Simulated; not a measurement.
# LiB4Pt: from a guess to a relaxed structure

Where does this trial cell of LiB4Pt go when cell and atoms are let free?

Computed with an electronic-structure code (DFT PBE, scalar-relativistic, plane waves, PAW, unless a step's input says otherwise).

### 1 The starting structure

The structure is hexagonal, space group P6/mmm (No. 191). The conventional cell has a = 3.324 Å, b = 3.324 Å, c = 5.438 Å, α = 90.00°, β = 90.00°, γ = 120.00°. Around Li (site symmetry 6/mmm) lie 12 B at 2.17 Å. B (site symmetry 3m) is surrounded by 4 B at 1.92 to 2.04 Å and 3 Li at 2.17 Å and 3 Pt at 2.56 Å. Around Pt (site symmetry 6/mmm) lie 12 B at 2.56 Å and 2 Li at 2.72 Å.

Structure file:

```cif
data_structure
_symmetry_space_group_name_H-M 'P6/mmm'
_symmetry_Int_Tables_number 191
_cell_length_a 3.3238
_cell_length_b 3.3238
_cell_length_c 5.4381
_cell_angle_alpha 90.000
_cell_angle_beta 90.000
_cell_angle_gamma 120.000
_cell_volume 52.03
loop_
_atom_site_label
_atom_site_type_symbol
_atom_site_symmetry_multiplicity
_atom_site_Wyckoff_symbol
_atom_site_fract_x
_atom_site_fract_y
_atom_site_fract_z
_atom_site_occupancy
Li1 Li 1 a 0.00000 0.00000 0.00000 1
B1 B 4 h 0.33333 0.66667 0.81266 1
Pt1 Pt 1 b 0.00000 0.00000 0.50000 1
```

The cell is invented: random cell by space group and Wyckoff sites (P6/mmm, No. 191). Lengths come from tabulated atomic sizes and are only a guess.

### 2 A first look at the guess

File input.yaml:

```yaml
crystal:
  lattice:
    - [3.32384756, 0.0, 0.0]
    - [-1.66192378, 2.87853643, 0.0]
    - [0.0, 0.0, 5.43810416]
  atoms:
    - { symbol: Li, position: [0.0, 0.0, 0.0] }
    - { symbol: B, position: [0.33333333, 0.66666667, 0.81265975] }
    - { symbol: B, position: [0.66666667, 0.33333333, 0.81265975] }
    - { symbol: B, position: [0.66666667, 0.33333333, 0.18734025] }
    - { symbol: B, position: [0.33333333, 0.66666667, 0.18734025] }
    - { symbol: Pt, position: [0.0, 0.0, 0.5] }
basis:
  ecutwfc: 420
kpoints:
  mp_grid: { grid: [6, 6, 4] }
hamiltonian:
  xc: pbe
scf:
  occupations: { method: gaussian, width: 0.1 }
  lower_state_search: "off"
output:
  forces: true
  stress: true
  eigenvalues: true
```

Command:

```bash
> dft run input.yaml --threads 1 --pin off --max-ram 2048MiB --backend cpu --events-out ev --progress --plain --runs-dir out
```

The program printed, cut to the lines that bear on the results:

```text
Warning: RAYON_NUM_THREADS=1 ignored (pool sized by the plan → 1); use --threads N
[...]
Pseudopotentials: kind: paw
Pseudopotential: Li, paw, valence charge 3, recommended cutoff 420 eV (normal), Li.paw
Pseudopotential: B, paw, valence charge 3, recommended cutoff 420 eV (normal), B.paw
Pseudopotential: Pt, paw, valence charge 18, recommended cutoff 420 eV (normal), Pt.paw
Functional definition: PBE
[...]
Crystal: 6 atoms, lattice volume = 52.031 Å³
Basis set: ecut = 420 eV, 1039 PW (Γ), exchange–correlation on 48×48×80 points (8 copies of the dense FFT grid, shifted against one another)
Bands: 23, of which v1, the nominal top of the filled ones, is band 17 counted from 1 (16 counted from 0)
Symmetry: 24 space group operations
[...]
Free energy (F): -13348.388427 eV
[...]
E sigma→0 (E₀):  -13348.378330 eV
Entropy (-TS):   -0.020195 eV (-3.366 meV/atom)
Fermi energy:    13.574139 eV
[...]
--- Forces (eV/Å), atoms counted from 1 ---
  atom   1  Li    -0.00000000     0.00000000     0.00000000
  atom   2  B      0.00000000    -0.00000000    -0.93563430
  atom   3  B     -0.00000000     0.00000000    -0.93563430
  atom   4  B     -0.00000000     0.00000000     0.93563430
  atom   5  B      0.00000000    -0.00000000     0.93563430
  atom   6  Pt     0.00000000     0.00000000     0.00000000
[...]
--- Stress (GPa, compression-positive) ---
      -15.496427      -0.000000       0.000000
       -0.000000     -15.496427       0.000000
        0.000000       0.000000       1.073364
  P = ⅓ Tr σ = -9.9732 GPa (-99.732 kbar)
--- Band table (eV; the first three rows and the last of 21) ---
[... band rows left out ...]
[...]
```

Wall time 2 s (1 thread of Intel Xeon Platinum 8259CL at 2.50GHz (Skylake/Cascade Lake), shared host); peak memory 0.46 GiB.

From the probe: pressure -10.0 GPa, largest force 0.94 eV/Å, gap on this mesh none (metal). A cheap, loose relaxation comes first.

### 3 Rough relaxation on the coarse mesh

input.yaml, as its differences from that of step 2:

```diff
@@ -25 +25,6 @@
   eigenvalues: true
+relax:
+  adjacent_minimum: "off"
+  f_tol: 0.04
+  max_steps: 70
+  cell: { stress_tol: 0.4 }
```

Command:

```bash
> dft run input.yaml --threads 1 --pin off --max-ram 2048MiB --backend cpu --events-out ev --progress --plain --runs-dir out
```

The program printed:

```text
Warning: RAYON_NUM_THREADS=1 ignored (pool sized by the plan → 1); use --threads N
Engine: dft, x86_64-unknown-linux-gnu
[... 5 set-up lines as earlier in the session ...]
  parameter kappa = 0.804
  parameter beta = 0.06672455060314922
  exchange = pbe_x(kappa = kappa, mu = beta*pi^2/3)
  correlation = pbe_c(beta = beta)
Crystal: 6 atoms, lattice volume = 52.031 Å³
Basis set: ecut = 420 eV, 1039 PW (Γ), exchange–correlation on 48×48×80 points (8 copies of the dense FFT grid, shifted against one another)
Bands: 23, of which v1, the nominal top of the filled ones, is band 17 counted from 1 (16 counted from 0)
[... 1 set-up line as earlier in the session ...]
Space group: P6/mmm (ITA 191), of the structure as read, at distance tolerance 3.7e-5 Å
k-points: 21 of 144
Non-local potential: Li, projectors of the file, l = 0: 3, l = 1: 2, l = 2: 1
Non-local potential: B, projectors of the file, l = 0: 2, l = 1: 2, l = 2: 1
Non-local potential: Pt, projectors of the file, l = 0: 3, l = 1: 2, l = 2: 2, l = 3: 1
PAW form: soft (Blöchl's): semilocal exchange-correlation on the pseudo side does not see the compensation charge
PAW one-centre angular grid: Li, 110 points (default); XC on 64 Gauss nodes
PAW one-centre angular grid: B, 110 points (default); XC on 64 Gauss nodes
PAW one-centre angular grid: Pt, 590 points (default); XC on 64 Gauss nodes
Initial density: superposition of atomic densities (neutral atoms: chi_scale 0, normalization atom), corrected by the library's trained network
Initial wavefunctions: pseudopotential atomic-orbital guess
Functional: x = pbe(κ = 0.804, μ = 0.2195149727645171), c = pbe(β = 0.06672455060314922)
SCF iter   1: F=—  HF=-13348.403346 eV  |F-HF|=—  |Δ(HF+E_count)|=         —  Δρ=1.57e-2  dr2=9.22e-2  ethr=1.77e-3  ⟨swp⟩=5.7  Hψ=2085  notcnv=0  defer=2
preconditioner: auto → Kerker (q_TF=auto, 2.529 Å⁻¹)  [metal: Δε(μ)=0.033 eV  Ē_g=9.248 eV  σ=0.100 eV  W_gap=0.18  n_scr=22 (ndim 8)  ℏωp=24.7 eV  f_vac=0.000  D(μ)=3.83/eV (n_scr^D=36)]
SCF iter   2: F=—  HF=-13348.394001 eV  |F-HF|=—  |Δ(HF+E_count)|=   9.34e-3  Δρ=8.35e-3  dr2=3.26e-2  ethr=2.79e-4  ⟨swp⟩=1.0  Hψ=651  notcnv=0  defer=2
preconditioner: auto → Resta (q_TF=auto, 2.529 Å⁻¹)  ε∞=8.1  [insulator: Δε(μ)=0.127 eV  Ē_g=9.237 eV  σ=0.100 eV  W_gap=0.56  n_scr=22 (ndim 8)  ℏωp=24.7 eV  f_vac=0.000  D(μ)=3.93/eV (n_scr^D=36)  ε∞_Penn≈8.1]
SCF iter   3: F=—  HF=-13348.388501 eV  |F-HF|=—  |Δ(HF+E_count)|=   5.50e-3  Δρ=7.94e-4  dr2=5.47e-4  ethr=9.89e-5  ⟨swp⟩=1.4  Hψ=516  notcnv=0  defer=2
SCF iter   4: F=—  HF=-13348.388432 eV  |F-HF|=—  |Δ(HF+E_count)|=   6.87e-5  Δρ=1.47e-4  dr2=1.23e-5  ethr=1.66e-6  ⟨swp⟩=2.4  Hψ=619  notcnv=0  defer=2
SCF iter   5: F=—  HF=-13348.388427 eV  |F-HF|=—  |Δ(HF+E_count)|=   4.70e-6  Δρ=2.57e-5  dr2=2.72e-7  ethr=3.72e-8  ⟨swp⟩=2.2  Hψ=658  notcnv=0  defer=2
SCF iter   6: F=-13348.388427 eV  HF=-13348.388427 eV  |F-HF|=2.68e-9  |Δ(HF+E_count)|=   3.32e-8  Δρ=5.79e-6  dr2=1.30e-8  ethr=3.03e-10  ⟨swp⟩=7.9  Hψ=1979  notcnv=0
SCF 1 converged in 6 iterations: F = -13348.388427 eV  dr2 = 1.30e-8
relax step   1: F+E_penalty+E_count = -13348.38842746 eV  Δ(F+E_penalty+E_count) = +0.000e0 eV  max|allowed force component| = 9.356e-1 eV/Å  Δτ_max = 0.0000 Å  P = -9.973 GPa  Ω = 52.031 Å³  (6 SCF iters, dr2 threshold 1.00e-7 eV, accepted)
Crystal: 6 atoms, lattice volume = 48.999 Å³
Basis set: ecut = 420 eV, 965 PW (Γ), exchange–correlation on 48×48×80 points (8 copies of the dense FFT grid, shifted against one another)
Initial density: handed on by an earlier stage of this run
Initial wavefunctions: those handed on with the density
iter 1 solved again at ethr=2.44e-3 eV; its pass at ethr=3.10e-3 eV (dr2=8.04e-1 eV) is discarded
SCF iter   1: F=—  HF=-13348.805030 eV  |F-HF|=—  |Δ(HF+E_count)|=         —  Δρ=2.70e-2  dr2=8.07e-1  ethr=2.44e-3  ⟨swp⟩=1.0  Hψ=2644  notcnv=0
preconditioner: auto → Kerker (q_TF=auto, 2.554 Å⁻¹)  [metal: Δε(μ)=0.021 eV  Ē_g=9.687 eV  σ=0.100 eV  W_gap=0.12  n_scr=22 (ndim 8)  ℏωp=25.4 eV  f_vac=0.000  D(μ)=5.61/eV (n_scr^D=84)]
SCF iter   2: F=—  HF=-13348.721200 eV  |F-HF|=—  |Δ(HF+E_count)|=   8.38e-2  Δρ=1.44e-2  dr2=2.71e-1  ethr=2.44e-3  ⟨swp⟩=1.0  Hψ=484  notcnv=0
SCF iter   3: F=—  HF=-13348.677574 eV  |F-HF|=—  |Δ(HF+E_count)|=   4.36e-2  Δρ=2.69e-3  dr2=1.11e-2  ethr=8.20e-4  ⟨swp⟩=2.0  Hψ=663  notcnv=0  defer=2
SCF iter   4: F=—  HF=-13348.675189 eV  |F-HF|=—  |Δ(HF+E_count)|=   2.39e-3  Δρ=5.98e-4  dr2=4.94e-4  ethr=3.35e-5  ⟨swp⟩=1.7  Hψ=624  notcnv=0  defer=3
SCF iter   5: F=—  HF=-13348.675117 eV  |F-HF|=—  |Δ(HF+E_count)|=   7.17e-5  Δρ=1.46e-4  dr2=1.70e-5  ethr=1.50e-6  ⟨swp⟩=2.1  Hψ=588  notcnv=0  defer=3
SCF iter   6: F=—  HF=-13348.675114 eV  |F-HF|=—  |Δ(HF+E_count)|=   3.40e-6  Δρ=4.17e-5  dr2=1.04e-6  ethr=5.15e-8  ⟨swp⟩=2.1  Hψ=634  notcnv=0  defer=3
SCF iter   7: F=-13348.675114 eV  HF=-13348.675114 eV  |F-HF|=2.81e-8  |Δ(HF+E_count)|=   1.94e-7  Δρ=9.69e-6  dr2=5.27e-8  ethr=1.82e-9  ⟨swp⟩=7.6  Hψ=1957  notcnv=0
SCF 2 converged in 7 iterations: F = -13348.675114 eV  dr2 = 5.27e-8
relax step   2: F+E_penalty+E_count = -13348.67511361 eV  Δ(F+E_penalty+E_count) = -2.867e-1 eV  max|allowed force component| = 4.276e-1 eV/Å  Δτ_max = 0.0609 Å  P = +1.609 GPa  Ω = 48.999 Å³  energy of the carried Pulay correction = +3.371e-3 eV  (7 SCF iters, dr2 threshold 6.00e-7 eV, accepted)
Crystal: 6 atoms, lattice volume = 49.124 Å³
Basis set: ecut = 420 eV, 943 PW (Γ), exchange–correlation on 48×48×80 points (8 copies of the dense FFT grid, shifted against one another)
iter 1 solved again at ethr=1.68e-4 eV; its pass at ethr=3.10e-3 eV (dr2=5.53e-2 eV) is discarded
SCF iter   1: F=—  HF=-13349.026895 eV  |F-HF|=—  |Δ(HF+E_count)|=         —  Δρ=1.17e-2  dr2=5.49e-2  ethr=1.68e-4  ⟨swp⟩=1.0  Hψ=2737  notcnv=0
preconditioner: auto → Kerker (q_TF=auto, 2.553 Å⁻¹)  [metal: Δε(μ)=0.008 eV  Ē_g=9.945 eV  σ=0.100 eV  W_gap=0.05  n_scr=22 (ndim 8)  ℏωp=25.4 eV  f_vac=0.000  D(μ)=3.93/eV (n_scr^D=36)]
SCF iter   2: F=—  HF=-13349.018528 eV  |F-HF|=—  |Δ(HF+E_count)|=   8.37e-3  Δρ=6.82e-3  dr2=2.05e-2  ethr=1.66e-4  ⟨swp⟩=1.0  Hψ=483  notcnv=0
SCF iter   3: F=—  HF=-13349.013526 eV  |F-HF|=—  |Δ(HF+E_count)|=   5.00e-3  Δρ=7.50e-4  dr2=5.61e-4  ethr=6.20e-5  ⟨swp⟩=2.5  Hψ=711  notcnv=0
SCF iter   4: F=—  HF=-13349.013476 eV  |F-HF|=—  |Δ(HF+E_count)|=   4.98e-5  Δρ=1.78e-4  dr2=4.28e-5  ethr=1.70e-6  ⟨swp⟩=2.2  Hψ=586  notcnv=0
SCF iter   5: F=—  HF=-13349.013468 eV  |F-HF|=—  |Δ(HF+E_count)|=   7.78e-6  Δρ=4.03e-5  dr2=1.49e-6  ethr=1.30e-7  ⟨swp⟩=2.3  Hψ=630  notcnv=0
SCF iter   6: F=-13349.013468 eV  HF=-13349.013468 eV  |F-HF|=2.55e-8  |Δ(HF+E_count)|=   2.65e-7  Δρ=1.18e-5  dr2=6.12e-8  ethr=1.82e-9  ⟨swp⟩=5.0  Hψ=1912  notcnv=0
SCF 3 converged in 6 iterations: F = -13349.013468 eV  dr2 = 6.12e-8
relax step   3: F+E_penalty+E_count = -13349.01346815 eV  Δ(F+E_penalty+E_count) = -3.384e-1 eV  max|allowed force component| = 5.419e-1 eV/Å  Δτ_max = 0.0437 Å  P = +5.282 GPa  Ω = 49.124 Å³  energy of the carried Pulay correction = +3.229e-3 eV  (6 SCF iters, dr2 threshold 6.00e-7 eV, accepted)
[... from here on, the SCF cycles and remarks between the steps are left out ...]
relax step   4: F+E_penalty+E_count = -13349.55701074 eV  Δ(F+E_penalty+E_count) = -5.435e-1 eV  max|allowed force component| = 5.494e-1 eV/Å  Δτ_max = 0.0537 Å  P = +5.463 GPa  Ω = 49.785 Å³  energy of the carried Pulay correction = +2.478e-3 eV  (6 SCF iters, dr2 threshold 6.00e-7 eV, accepted)
relax step   5: F+E_penalty+E_count = -13350.00239826 eV  Δ(F+E_penalty+E_count) = -4.454e-1 eV  max|allowed force component| = 4.035e-1 eV/Å  Δτ_max = 0.0560 Å  P = +5.561 GPa  Ω = 50.620 Å³  energy of the carried Pulay correction = +1.544e-3 eV  (6 SCF iters, dr2 threshold 6.00e-7 eV, accepted)
relax step   6: F+E_penalty+E_count = -13350.34386974 eV  Δ(F+E_penalty+E_count) = -3.415e-1 eV  max|allowed force component| = 2.681e-1 eV/Å  Δτ_max = 0.0581 Å  P = +4.211 GPa  Ω = 52.005 Å³  energy of the carried Pulay correction = +2.749e-5 eV  (7 SCF iters, dr2 threshold 6.00e-7 eV, accepted)
relax step   7: F+E_penalty+E_count = -13350.50542257 eV  Δ(F+E_penalty+E_count) = -1.616e-1 eV  max|allowed force component| = 3.872e-2 eV/Å  Δτ_max = 0.0608 Å  P = +2.735 GPa  Ω = 53.637 Å³  energy of the carried Pulay correction = -1.707e-3 eV  (7 SCF iters, dr2 threshold 6.00e-7 eV, accepted)
relax step   8: F+E_penalty+E_count = -13350.52024926 eV  Δ(F+E_penalty+E_count) = -1.483e-2 eV  max|allowed force component| = 2.654e-2 eV/Å  Δτ_max = 0.0052 Å  P = -1.078 GPa  Ω = 54.845 Å³  energy of the carried Pulay correction = -2.959e-3 eV  (7 SCF iters, dr2 threshold 6.00e-7 eV, accepted)
relax step   9: F+E_penalty+E_count = -13350.52145892 eV  Δ(F+E_penalty+E_count) = -1.210e-3 eV  max|allowed force component| = 8.204e-3 eV/Å  Δτ_max = 0.0017 Å  P = +0.172 GPa  Ω = 54.557 Å³  energy of the carried Pulay correction = -2.662e-3 eV  (6 SCF iters, dr2 threshold 6.00e-7 eV, accepted)
relax step  10: F+E_penalty+E_count = -13350.62205153 eV  Δ(F+E_penalty+E_count) = -1.006e-1 eV  max|allowed force component| = 1.580e-3 eV/Å  Δτ_max = 0.0000 Å  P = +2.153 GPa  Ω = 54.557 Å³  stress off target by 5.56e0 GPa  SCF on the basis re-selected at this cell (its energy is not comparable with the rows above)  (6 SCF iters)
relax step  11: F+E_penalty+E_count = -13350.64491076 eV  Δ(F+E_penalty+E_count) = -2.286e-2 eV  max|allowed force component| = 1.910e-2 eV/Å  Δτ_max = 0.0097 Å  P = +0.459 GPa  Ω = 55.513 Å³  energy of the carried Pulay correction = -1.157e-3 eV  (6 SCF iters, dr2 threshold 6.00e-7 eV, accepted)
relax step  12: F+E_penalty+E_count = -13350.64722547 eV  Δ(F+E_penalty+E_count) = -2.315e-3 eV  max|allowed force component| = 6.489e-4 eV/Å  Δτ_max = 0.0081 Å  P = +0.052 GPa  Ω = 55.941 Å³  energy of the carried Pulay correction = -1.715e-3 eV  (6 SCF iters, dr2 threshold 6.00e-7 eV, accepted)
iter 1 solved again at ethr=7.97e-8 eV; its pass at ethr=3.10e-3 eV (dr2=2.63e-5 eV) is discarded
SCF iter   1: F=—  HF=-13350.649082 eV  |F-HF|=—  |Δ(HF+E_count)|=         —  Δρ=1.04e-4  dr2=7.26e-7  ethr=7.97e-8  ⟨swp⟩=3.3  Hψ=3336  notcnv=0
preconditioner: auto → Kerker (q_TF=auto, 2.499 Å⁻¹)  [metal: Δε(μ)=0.048 eV  Ē_g=9.920 eV  σ=0.100 eV  W_gap=0.26  n_scr=10 (ndim 8)  ℏωp=23.8 eV  f_vac=0.000  D(μ)=2.12/eV (n_scr^D=22)]
SCF iter   2: F=—  HF=-13350.649090 eV  |F-HF|=—  |Δ(HF+E_count)|=   7.66e-6  Δρ=5.47e-5  dr2=2.21e-7  ethr=2.20e-9  ⟨swp⟩=2.7  Hψ=761  notcnv=0
SCF iter   3: F=—  HF=-13350.649094 eV  |F-HF|=—  |Δ(HF+E_count)|=   3.67e-6  Δρ=3.48e-6  dr2=1.15e-8  ethr=6.69e-10  ⟨swp⟩=2.0  Hψ=712  notcnv=0
iter 4 did not close the SCF: its close was put off for the readings that it lacked (scf_convergence_deferred on its scf_iter line)
SCF iter   4: F=-13350.649094 eV  HF=-13350.649094 eV  |F-HF|=1.06e-9  |Δ(HF+E_count)|=  7.53e-10  Δρ=9.81e-7  dr2=1.88e-9  ethr=3.48e-11  ⟨swp⟩=2.0  Hψ=628  notcnv=0
iter 5 did not close the SCF: its close was put off for the readings that it lacked (scf_convergence_deferred on its scf_iter line)
SCF iter   5: F=-13350.649094 eV  HF=-13350.649094 eV  |F-HF|=7.82e-11  |Δ(HF+E_count)|=  1.20e-10  Δρ=2.84e-7  dr2=1.21e-10  ethr=5.70e-12  ⟨swp⟩=2.0  Hψ=561  notcnv=0
SCF iter   6: F=-13350.649094 eV  HF=-13350.649094 eV  |F-HF|=3.64e-12  |Δ(HF+E_count)|=  1.27e-11  Δρ=7.15e-8  dr2=8.63e-12  ethr=1.00e-12  ⟨swp⟩=2.1  Hψ=1249  notcnv=0
SCF 13 converged in 6 iterations: F = -13350.649094 eV  dr2 = 8.63e-12
relax step  13: F+E_penalty+E_count = -13350.64909368 eV  Δ(F+E_penalty+E_count) = -1.868e-3 eV  max|allowed force component| = 5.246e-4 eV/Å  Δτ_max = 0.0000 Å  P = +0.046 GPa  Ω = 55.941 Å³  stress off target by 5.05e-2 GPa  SCF on the basis re-selected at this cell (its energy is not comparable with the rows above)  (6 SCF iters)
basis re-selected at this cell: Δ(F+E_penalty+E_count) = -1.868e-3 eV, ΔP = -0.006 GPa vs the last step (what re-selecting the basis moved, of the pressure what is left beyond the Pulay correction that the steps carried, after the strain that the cell walked since its last selection, with what the two solves' SCF thresholds leave and, on support functions, any second-order correction that the steps lacked; it is no measure of the basis error at this ecutwfc). This SCF's stress stands 5.05e-2 GPa from its target on what of the cell is left free (relax.cell.stress_tol is 4.00e-1 GPa) and its largest allowed force component is 5.25e-4 eV/Å (relax.f_tol is 4.00e-2 eV/Å): within both
SCF converged after 6 iterations
Free energy (F): -13350.649094 eV
Harris-Foulkes:  -13350.649094 eV  (|F-HF|=3.64e-12)
Internal energy: -13350.638501 eV  (E = F + TS)
E sigma→0 (E₀):  -13350.643797 eV
Entropy (-TS):   -0.010592 eV (-1.765 meV/atom)
Fermi energy:    11.896745 eV
--- Per-component energies (eV) ---
  E_band       = -332.196924
  E_kinetic    = 849.566195
  E_local      = -3477.176193  (includes V_loc(G=0)·N_el)
  E_nonlocal   = 215.349952
  E_hartree    = 1430.001758
  E_xc         = -400.252502
  E_vxc        = -468.245520  (∫ρ·V_xc dr)
  E_paw        = -9789.475249  (= ΣΔE_a)
  E_vpaw       = -311.694879  (= ΣTr[D̂ρ^β])
  E_aug_tail   = 0.000165  (compensation charges beyond the density's cutoff)
  E_ewald      = -2178.652628
  E_smearing   = -0.010592  (= −TS)
  E_closure    = 0.000000  (closes the sum)
  Σ components = -13350.649094   (vs F -13350.649094, Δ=0.00e0)
--- Forces (eV/Å), atoms counted from 1 ---
  atom   1  Li     0.00000000     0.00000000     0.00000000
  atom   2  B     -0.00000000    -0.00000000    -0.00052461
  atom   3  B      0.00000000     0.00000000    -0.00052461
  atom   4  B      0.00000000     0.00000000     0.00052461
  atom   5  B     -0.00000000    -0.00000000     0.00052461
  atom   6  Pt    -0.00000000     0.00000000     0.00000000
  max |Σ_I F_I| component: 5.55e-17 eV/Å
--- Stress (GPa, compression-positive) ---
        0.050454       0.000000       0.000000
        0.000000       0.050454       0.000000
        0.000000       0.000000       0.035965
  P = ⅓ Tr σ = 0.0456 GPa (0.456 kbar)
--- Band table (eV; the first three rows and the last of 21) ---
  k-point 0: bands = ["-87.0830", "-41.4818", "-41.2159", "-41.2159", "-33.6556", "-1.4688", "0.2677", "4.1094", "7.4127", "7.4127", "7.8330", "8.6205", "8.6205", "8.7821", "12.0581", "12.0581", "12.9464", "12.9464", "16.6495", "18.1365", "18.1365", "18.6180", "20.4961"]
  k-point 1: bands = ["-87.0830", "-41.4818", "-41.2159", "-41.2159", "-33.6556", "-1.4327", "0.1630", "4.3509", "7.4142", "7.4142", "7.6066", "8.6196", "8.6196", "8.6925", "12.0166", "12.0166", "12.9943", "12.9943", "17.3853", "18.2753", "18.2753", "18.6203", "20.1986"]
  k-point 2: bands = ["-87.0830", "-41.4818", "-41.2159", "-41.2159", "-33.6556", "-1.3930", "0.0596", "4.6237", "7.3238", "7.4157", "7.4157", "8.6186", "8.6186", "8.6338", "11.9792", "11.9792", "13.0388", "13.0388", "18.4573", "18.4573", "18.6229", "19.1485", "19.2891"]
  k-point 20: bands = ["-87.0766", "-41.4612", "-41.3113", "-41.3113", "-33.6389", "3.3650", "3.3650", "4.0108", "4.0108", "4.6799", "6.3174", "8.4875", "8.4875", "8.8064", "8.8064", "10.2564", "13.9159", "13.9159", "14.8045", "14.8045", "15.8821", "20.1708", "21.6445"]
--- Relaxed structure (11 steps of the walk, 11 accepted, 2 SCFs on fresh bases) ---
  F+E_penalty+E_count = -13350.64909368 eV   max|allowed force component| = 5.246e-4 eV/Å   (the final SCF, on the basis selected at the relaxed cell)
  cell:  # Å, volume = 55.9405 Å³
    - [3.034174378018321, -1.2789000071741002e-33, 0.0]
    - [-1.5170871890091604, 2.6276720908757145, 0.0]
    - [0.0, 0.0, 7.0164063606949645]
  atoms:
    - { symbol: Li, position: [-1.0206138925954347e-34, -7.294674473334725e-35, 1.5949708068636985e-19] }
    - { symbol: B, position: [0.33333333333333326, 0.6666666666666665, 0.746817059532488] }
    - { symbol: B, position: [0.6666666666666666, 0.33333333333333326, 0.746817059532488] }
    - { symbol: B, position: [0.6666666666666666, 0.33333333333333326, 0.25318294046751194] }
    - { symbol: B, position: [0.33333333333333326, 0.6666666666666665, 0.25318294046751194] }
    - { symbol: Pt, position: [1.2368746310242207e-34, -3.6705686840346684e-35, 0.49999999999999994] }
```

Wall time 39 s (1 thread of Intel Xeon Platinum 8259CL at 2.50GHz (Skylake/Cascade Lake), shared host); peak memory 0.49 GiB.

Relaxation path:

```
step  E - E(step 1) (eV/cell)  largest force component (eV/Å)  pressure (GPa)  volume (Å³)
   1                   0.0000                          0.9356           -9.97        52.03
   2                  -0.2867                          0.4276            1.61        49.00
   3                  -0.6250                          0.5419            5.28        49.12
   4                  -1.1686                          0.5494            5.46        49.79
   5                  -1.6140                          0.4035            5.56        50.62
   6                  -1.9554                          0.2681            4.21        52.01
   7                  -2.1170                          0.0387            2.73        53.64
   8                  -2.1318                          0.0265           -1.08        54.85
   9                  -2.1330                          0.0082            0.17        54.56
  10                  -2.2336                          0.0016            2.15        54.56
  11                  -2.2565                          0.0191            0.46        55.51
  12                  -2.2588                          0.0006            0.05        55.94
  13                  -2.2607                          0.0005            0.05        55.94
```

Step 1 is the start. Steps 10, 13 each repeat the geometry before them on a plane-wave basis chosen anew, so the energy can jump there without any move.

|  | before | after | change |
| --- | --- | --- | --- |
| a (Å) | 3.324 | 3.034 | -8.7 % |
| b (Å) | 3.324 | 3.034 | -8.7 % |
| c (Å) | 5.438 | 7.016 | +29.0 % |
| volume (Å³/atom) | 8.67 | 9.32 | +7.5 % |
| shortest distance (Å) | 1.919 | 1.752 | -8.7 % |
| space group (0.01 Å) | P6/mmm | P6/mmm | same |

The run keeps the 24 symmetry operations of the start, so it could not have lowered the symmetry.

[end of part 1 of 2]
